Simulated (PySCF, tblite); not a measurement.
# C₄H₇NSeSi: geometry, infrared bands and NMR shifts

Wanted: the infrared bands and NMR shifts of C₄H₇NSeSi (`C=C(C#N)C[Se][SiH3]`), by calculation.

Programs: tblite 0.8.0 and PySCF 2.14.0, with density-fitted response routines of our own. Each step states its level of theory. These are calculated values for one molecule in the gas phase, unless marked as measured. Atoms are numbered from 0 throughout.

**1. The starting structure**

14 atoms, charge 0, multiplicity 1; geometry from: force field or distance geometry start.

Bonds of the start (Å): C0–C1 1.33, C1–C2 1.44, C2–N3 1.16, C1–C4 1.50, C4–Se5 1.95, Se5–Si6 2.29, C0–H7 1.09, C0–H8 1.08, C4–H9 1.11, C4–H10 1.11, Si6–H11 1.47, Si6–H12 1.47, Si6–H13 1.47.

**2. Geometry optimisation with GFN2-xTB**

What the job is given:

```
{"job": {"kind": "relax", "xc": "GFN2-xTB", "basis": "xTB"}, "charge": 0, "multiplicity": 1}
C     -2.335100    -0.673500    -0.158200
C     -1.517200     0.236300     0.356200
C     -1.977200     1.122600     1.395500
N     -2.367100     1.852000     2.207600
C     -0.098800     0.345700    -0.116300
Se     0.924500    -1.226700     0.403100
Si     2.811900    -0.438100    -0.626900
H     -3.362100    -0.745800     0.190400
H     -2.005800    -1.346000    -0.937400
H     -0.096200     0.445600    -1.226200
H      0.384800     1.247400     0.306800
H      3.188400     0.845400    -0.026800
H      3.900800    -1.405400    -0.435600
H      2.548500    -0.259900    -2.060400
```

Launch:

```
$ OMP_NUM_THREADS=1 python probes_run.py task.json out
```

One launch serves the whole session: the jobs run in the order shown.

Output:

```text
step      E/eV     max force
  0    -541.66693    1.728
  1    -541.67628    3.784
  2    -541.72527    0.798
  3    -541.73690    0.546
  4    -541.74349    0.242
  5    -541.74935    0.207
  6    -541.75305    0.184
  7    -541.75609    0.116
  8    -541.75757    0.091
  9    -541.75875    0.114
 10    -541.75988    0.116
 11    -541.76091    0.071
 12    -541.76171    0.073
 13    -541.76250    0.066
 14    -541.76356    0.113
 15    -541.76486    0.128
 16    -541.76600    0.098
 17    -541.76673    0.077
 18    -541.76718    0.053
 19    -541.76749    0.050
 20    -541.76768    0.028
 21    -541.76779    0.029
 22    -541.76792    0.030
 23    -541.76811    0.041
 24    -541.76835    0.048
 25    -541.76855    0.033
 26    -541.76868    0.030
 27    -541.76878    0.029
 28    -541.76892    0.038
 29    -541.76911    0.042
 30    -541.76931    0.039
 31    -541.76948    0.042
 32    -541.76963    0.039
 33    -541.76980    0.037
 34    -541.76998    0.033
 35    -541.77015    0.031
 36    -541.77032    0.040
 37    -541.77052    0.042
 38    -541.77075    0.039
 39    -541.77098    0.036
 40    -541.77121    0.048
 41    -541.77145    0.049
 42    -541.77174    0.051
 43    -541.77203    0.048
 44    -541.77227    0.034
 45    -541.77244    0.040
 46    -541.77260    0.037
 47    -541.77276    0.036
 48    -541.77287    0.025
 49    -541.77294    0.023
 50    -541.77301    0.024
 51    -541.77311    0.026
 52    -541.77325    0.035
 53    -541.77345    0.039
 54    -541.77371    0.046
 55    -541.77405    0.054
 56    -541.77444    0.058
 57    -541.77481    0.058
 58    -541.77508    0.045
 59    -541.77529    0.036
 60    -541.77555    0.043
 61    -541.77590    0.064
 62    -541.77628    0.064
 63    -541.77658    0.058
 64    -541.77688    0.067
 65    -541.77722    0.064
 66    -541.77797    0.091
 67    -541.77861    0.098
 68    -541.77947    0.071
 69    -541.78004    0.081
 70    -541.78050    0.064
 71    -541.78083    0.081
 72    -541.78117    0.077
 73    -541.78146    0.058
 74    -541.78166    0.021
 75    -541.78172    0.036
 76    -541.78184    0.031
 77    -541.78209    0.036
 78    -541.78236    0.069
 79    -541.78282    0.109
 80    -541.78327    0.108
 81    -541.78359    0.052
 82    -541.78371    0.025
 83    -541.78378    0.025
 84    -541.78388    0.045
 85    -541.78398    0.044
 86    -541.78406    0.028
 87    -541.78413    0.023
 88    -541.78419    0.022
 89    -541.78426    0.042
 90    -541.78433    0.026
 91    -541.78438    0.014
 92    -541.78440    0.015
 93    -541.78443    0.015
 94    -541.78446    0.016
 95    -541.78450    0.018
 96    -541.78457    0.019
 97    -541.78463    0.019
 98    -541.78468    0.016
 99    -541.78471    0.012
100    -541.78474    0.013
101    -541.78479    0.025
102    -541.78489    0.043
103    -541.78504    0.048
104    -541.78521    0.045
105    -541.78538    0.042
106    -541.78556    0.048
107    -541.78582    0.073
108    -541.78632    0.083
109    -541.78706    0.112
110    -541.78774    0.105
111    -541.78801    0.067
112    -541.78809    0.051
113    -541.78829    0.032
114    -541.78834    0.030
115    -541.78841    0.037
116    -541.78851    0.020
117    -541.78855    0.035
118    -541.78858    0.024
119    -541.78863    0.014
120    -541.78867    0.013
121    -541.78871    0.012
122    -541.78874    0.017
123    -541.78876    0.008
```

The steps of the relaxation: (not every step is listed)

```
step  energy from step 0 (eV)  largest force (eV/Å)
   0                   0.0000                1.7278
   1                  -0.0094                3.7844
   2                  -0.0583                0.7976
   3                  -0.0700                0.5458
   4                  -0.0766                0.2415
   5                  -0.0824                0.2069
   6                  -0.0861                0.1840
   7                  -0.0892                0.1158
   8                  -0.0906                0.0909
  19                  -0.1006                0.0501
  30                  -0.1024                0.0392
  41                  -0.1045                0.0489
  52                  -0.1063                0.0350
  63                  -0.1096                0.0584
  74                  -0.1147                0.0209
  85                  -0.1171                0.0440
  96                  -0.1176                0.0188
 107                  -0.1189                0.0728
 118                  -0.1217                0.0237
 119                  -0.1217                0.0136
 120                  -0.1217                0.0127
 121                  -0.1218                0.0122
 122                  -0.1218                0.0173
 123                  -0.1218                0.0081
```

Close pairs (by a distance rule), those that changed most:

```
   bond  before (Å)  after (Å)  change (Å)
 C4–Se5       1.947      2.002      +0.056
  C4–H9       1.114      1.091      -0.024
  C1–C2       1.441      1.418      -0.023
 C4–H10       1.107      1.091      -0.016
Si6–H12       1.469      1.453      -0.016
  C2–N3       1.159      1.146      -0.013
Se5–Si6       2.290      2.279      -0.012
  C0–H7       1.087      1.077      -0.010
```

The next job starts from the end point, and lists it.

**3. Harmonic vibrations with GFN2-xTB**

What the job is given:

```
{"job": {"kind": "ir", "xc": "GFN2-xTB", "basis": "xTB"}, "charge": 0, "multiplicity": 1}
C     -2.585002    -0.499816    -0.222142
C     -1.555077     0.174289     0.289111
C     -1.687928     0.860459     1.523185
N     -1.779274     1.436963     2.509007
C     -0.211265     0.256920    -0.349386
Se     1.023930    -1.084535     0.477819
Si     2.942023    -0.315692    -0.482370
H     -3.535433    -0.544162     0.281792
H     -2.497224    -1.025417    -1.158322
H     -0.265416     0.025211    -1.413757
H      0.247031     1.234510    -0.191909
H      3.120789     1.080550    -0.090832
H      3.980333    -1.191557     0.033993
H      2.801835    -0.408195    -1.934690
```

Output:

```text
mode    cm-1     km/mol
  1      16.6      1.62
  2      36.4      2.86
  3      71.1      0.28
  4      88.1      0.31
  5     128.6      0.38
  6     192.1      4.95
  7     286.7      5.67
  8     353.8      2.30
  9     371.0     32.68
 10     474.2     16.27
 11     507.4     34.46
 12     516.3     18.96
 13     566.0      5.00
 14     651.7      2.19
 15     716.9      6.28
 16     734.8    153.02
 17     747.7    647.61
 18     783.2    203.26
 19     795.4     10.63
 20     851.5      2.40
 21     900.5     25.32
 22     956.0      2.38
 23    1086.6      1.78
 24    1164.3     14.39
 25    1264.6      8.74
 26    1388.8      2.44
 27    1420.4      1.66
 28    1658.4      7.83
 29    2270.5    269.98
 30    2280.9    161.97
 31    2351.3    216.47
 32    2378.3    123.74
 33    2962.7      9.38
 34    2968.0     14.02
 35    3105.4      3.62
 36    3139.1     15.65
```

The strongest bands and the atoms that carry them (share of the mass-weighted mode):

```
cm⁻¹  km/mol                         atoms
 507    34.5            H13 46 %, H11 44 %
 735   153.0  H12 58 %, H11 25 %, H13 13 %
 748   647.6  H12 38 %, H13 33 %, H11 22 %
 783   203.3            H13 48 %, H11 46 %
2270   270.0            H13 83 %, H11 13 %
2281   162.0            H11 83 %, H13 14 %
2351   216.5                      H12 96 %
2378   123.7              C2 60 %, N3 39 %
```

**4. Shielding tensors: PBE0/pcSseg-1**

Same as in step 3 but for these lines:

```diff
@@ -1,2 +1,2 @@
-{"job": {"kind": "ir", "xc": "GFN2-xTB", "basis": "xTB"}, "charge": 0, "multiplicity": 1}
+{"job": {"kind": "nmr", "xc": "PBE0", "basis": "pcSseg-1"}, "charge": 0, "multiplicity": 1}
 C     -2.585002    -0.499816    -0.222142
```

Level: GIAO PBE0/pcSseg-1 NMR shielding, non-relativistic, gas phase.

Output:

```text
coarse grid: 56888 points
cycle   1  E = -2901.4003493173  dE = -2.740e-01  |g| = 7.564e-01  |ddm| = 3.684e+00
cycle   2  E = -2901.2879717234  dE =  1.124e-01  |g| = 9.059e-01  |ddm| = 1.127e+00
cycle   3  E = -2901.4102727925  dE = -1.223e-01  |g| = 4.504e-01  |ddm| = 9.935e-01
cycle   4  E = -2901.4527112493  dE = -4.244e-02  |g| = 5.156e-02  |ddm| = 3.212e-01
cycle   5  E = -2901.4530956520  dE = -3.844e-04  |g| = 1.778e-02  |ddm| = 6.375e-02
cycle   6  E = -2901.4531859578  dE = -9.031e-05  |g| = 4.906e-03  |ddm| = 2.290e-02
cycle   7  E = -2901.4531913380  dE = -5.380e-06  |g| = 1.827e-03  |ddm| = 5.813e-03
final grid: 118432 points
cycle   8  E = -2901.4532320582  dE =  1.451e-06  |g| = 2.989e-03  |ddm| = 4.728e-03
cycle   9  E = -2901.4532268773  dE =  5.181e-06  |g| = 5.373e-03  |ddm| = 7.356e-03
cycle  10  E = -2901.4532343588  dE = -7.482e-06  |g| = 5.434e-04  |ddm| = 4.728e-03
cycle  11  E = -2901.4532344227  dE = -6.388e-08  |g| = 1.299e-04  |ddm| = 4.595e-04
cycle  12  E = -2901.4532344267  dE = -4.063e-09  |g| = 1.191e-05  |ddm| = 1.196e-04
cycle  13  E = -2901.4532344268  dE = -4.047e-11  |g| = 2.749e-06  |ddm| = 1.520e-05
converged SCF energy = -2901.4532344268

GIAO shielding tensors (ppm)
atom      isotropic    diamagn.    paramagn.     s11        s22        s33       span
  0 C       45.422     248.622    -203.200    -77.216     56.069    157.412    234.629
  1 C       58.102     257.586    -199.483    -60.768     79.524    155.552    216.320
  2 C       63.892     258.640    -194.749    -56.888    -45.082    293.645    350.533
  3 N      -50.672     340.461    -391.133   -199.467   -188.760    236.210    435.677
  4 C      150.073     249.068     -98.995    123.993    154.517    171.710     47.717
  5 Se    1909.107    3001.970   -1092.862   1449.048   1635.077   2643.197   1194.149
  6 Si     407.949     879.813    -471.864    362.573    402.365    458.908     96.335
  7 H       25.433      27.223      -1.789     21.390     24.631     30.280      8.890
  8 H       25.446      30.220      -4.774     20.890     24.661     30.788      9.898
  9 H       28.224      32.661      -4.437     22.311     27.158     35.204     12.893
 10 H       28.568      32.097      -3.529     22.955     27.962     34.789     11.834
 11 H       27.014      29.078      -2.063     22.426     25.331     33.285     10.859
 12 H       27.122      28.474      -1.352     23.271     24.385     33.711     10.440
 13 H       27.033      28.898      -1.865     22.526     25.112     33.460     10.934
```

Wall time 34 s (1 thread of Arm Neoverse V2, shared host); peak memory 0.87 GiB.

Shifts follow as δ = σ(reference) − σ, with reference shieldings (ppm) from runs at the same level and on the same kind of geometry: ¹H TMS 31.72, ¹³C TMS 186.9, ²⁹Si TMS 349.2, ¹⁵N NH3 267.7, ⁷⁷Se Me2Se 1758. The references are single molecules in the gas phase, so shifts against H2O, NH3, PH3, H3PO4 or CFCl3 are not on the usual liquid scales and can be off by tens of ppm. Atoms listed in one row are averaged.

```
        atoms                                  environment  σ (ppm)  δ (ppm)
           C0                         terminal =CH2 carbon     45.4    141.5
           C1              fully substituted alkene carbon     58.1    128.8
           C2                               nitrile carbon     63.9    123.0
           C4                 allylic sp3 CH2 bonded to Se    150.1     36.9
           H7           hydrogen on a terminal =CH2 carbon    25.43     6.28
           H8           hydrogen on a terminal =CH2 carbon    25.45     6.27
H11, H12, H13           hydrogen on a silicon bonded to Se    27.06     4.66
      H9, H10  hydrogen on an allylic sp3 CH2 bonded to Se    28.40     3.32
           N3                             nitrile nitrogen    -50.7    318.4
          Se5                     selenium bonded to C, Si     1909     -151
          Si6                    silicon bonded to Se, 3 H    407.9    -58.8
```

The run also stored atomic charges by several schemes (e):

```
atoms  Mulliken    IAO  Hirshfeld  ESP fit
   C0      0.02  -0.26      -0.06    -0.38
   C1     -0.36  -0.03       0.01     0.13
   C2      0.18   0.14       0.07     0.39
   N3     -0.24  -0.23      -0.21    -0.46
   C4     -0.20  -0.35      -0.07    -0.56
  Se5     -0.32  -0.10      -0.05    -0.12
  Si6      0.50   0.48       0.28     0.18
```

Mayer bond orders: C0–C1 1.90, C1–C2 1.01, C2–N3 3.02, C1–C4 1.05, C4–Se5 1.00, Se5–Si6 0.94.

**5. Summary of results**

| quantity | value |
| --- | --- |
| strongest single infrared mode (GFN2-xTB) | 748 cm⁻¹, 648 km/mol |
| zero-point energy (GFN2-xTB) | 57.4 kcal/mol |
| ¹³C shifts against TMS (PBE0/pcSseg-1) | 141.5, 128.8, 123.0, 36.9 ppm |
| ¹H shifts against TMS (PBE0/pcSseg-1, means over atoms taken as alike) | 6.28, 6.27, 4.66, 3.32 ppm |
| ¹⁵N shifts against NH3 (PBE0/pcSseg-1) | 318.4 ppm |
| ⁷⁷Se shifts against Me2Se (PBE0/pcSseg-1) | -151 ppm |
| ²⁹Si shifts against TMS (PBE0/pcSseg-1) | -58.8 ppm |

What this shows: Over 123 steps the energy fell by 0.122 eV; of the close pairs, C4–Se5 changed most, 1.947 to 2.002 Å. No mode is imaginary among the 36: a minimum at this level. The strongest single mode, at 748 cm⁻¹, moves mainly H12 and H13. GFN2-xTB is a fitted tight-binding method: band positions and strengths are rough. Its intensities can rank the bands wrongly. C0 (terminal =CH2 carbon) lies farthest downfield among carbon, at 141.5 ppm; an sp2 carbon of a C=C bond. At PBE0/pcSseg-1: Shielding is most anisotropic at Se5 (span 1194 ppm, paramagnetic term -1093 ppm). Spin-orbit coupling is left out, which matters for shieldings and couplings at and beside the heavy atoms.
